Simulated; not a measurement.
# YbB6 (Pm-3m): equation of state

How stiff is YbB6 (Pm-3m)? Energies and pressures are computed at volumes on both sides of the relaxed cell and fitted.

Program: an electronic-structure code. Level of theory: DFT r²SCAN, scalar-relativistic, plane waves, PAW. These are calculated values, not measurements.

## 1. Starting point

Symmetry: Pm-3m, No. 221, cubic system. The conventional cell has a = 4.109 Å, b = 4.109 Å, c = 4.109 Å, α = 90.00°, β = 90.00°, γ = 90.00°. Yb (site symmetry m-3m) has 24 B at 3.02 Å as nearest neighbours. B (site symmetry 4mm) has 5 B at 1.65 to 1.74 Å as nearest neighbours.

Coordinates:

```cif
data_structure
_symmetry_space_group_name_H-M 'P 1'
_symmetry_Int_Tables_number 1
_cell_length_a 4.1095
_cell_length_b 4.1095
_cell_length_c 4.1095
_cell_angle_alpha 90.000
_cell_angle_beta 90.000
_cell_angle_gamma 90.000
_cell_volume 69.40
loop_
_atom_site_label
_atom_site_type_symbol
_atom_site_fract_x
_atom_site_fract_y
_atom_site_fract_z
_atom_site_occupancy
Yb1 Yb 0.00000 0.00000 0.00000 1
B1 B 0.20053 0.50000 0.50000 1
B2 B 0.50000 0.20053 0.50000 1
B3 B 0.79947 0.50000 0.50000 1
B4 B 0.50000 0.79947 0.50000 1
B5 B 0.50000 0.50000 0.20053 1
B6 B 0.50000 0.50000 0.79947 1
```

An earlier run at r²SCAN left this cell at 9.914 Å³/atom and 0.09 GPa (8×8×8 mesh).

Volume factors to run: 0.980, 1.020, 0.960, 1.040.

## 2. Volume × 0.980

The input, input.yaml:

```yaml
crystal:
  lattice:
    - [4.0818913015, 0.0, 0.0]
    - [0.0, 4.0818913015, 0.0]
    - [0.0, 0.0, 4.0818913015]
  atoms:
    - { symbol: Yb, position: [0.0, 0.0, 0.0] }
    - { symbol: B, position: [0.2005317366, 0.5, 0.5] }
    - { symbol: B, position: [0.5, 0.2005317366, 0.5] }
    - { symbol: B, position: [0.7994682634, 0.5, 0.5] }
    - { symbol: B, position: [0.5, 0.7994682634, 0.5] }
    - { symbol: B, position: [0.5, 0.5, 0.2005317366] }
    - { symbol: B, position: [0.5, 0.5, 0.7994682634] }
basis:
  ecutwfc: 500
  ecutrho_ratio: 4
kpoints:
  mp_grid: { grid: [8, 8, 8] }
hamiltonian:
  xc: r2scan
scf:
  occupations: { method: gaussian, width: 0.05 }
output:
  forces: true
  stress: true
  eigenvalues: true
relax:
  f_tol: 0.01
  max_steps: 40
```

The run is started by

```console
dft run input.yaml --threads 4 --pin off --max-ram 10240MiB --backend cpu --events-out ev --progress --plain --runs-dir out
```

Further steps of the session: Scaling the volume by 1.020; Scaling the volume by 0.960; Volume × 1.040.

Before running it: what results should come out? Wanted: V0; B0; B0′; scatter of the fit.

The runs gave:

| quantity | value |
| --- | --- |
| V0 | 9.920 Å³/atom |
| B0 | 161 GPa |
| B0′ | 3.6 |
| scatter of the fit | 0.000 meV/atom |

**Reading.** The fitted minimum lies at 9.92 Å³/atom, and the bulk modulus is 161 GPa. One per cent of compression takes about 1.6 GPa. These are values at 0 K without zero-point motion. Without a U the 4f levels lie nearer the Fermi level than in photoemission. Spin–orbit coupling, which splits the 4f levels, is left out.

Wall-clock times with 7 atoms in the input, where recorded: r2SCAN relaxation (4 runs), 7.1 to 8.8 s each; r2SCAN single point, 15 s. They ran on 4 threads of Intel Xeon Platinum 8488C (Sapphire Rapids). This isn't a like-for-like benchmark. The hosts were shared, so the times are rough. The program was a development build.
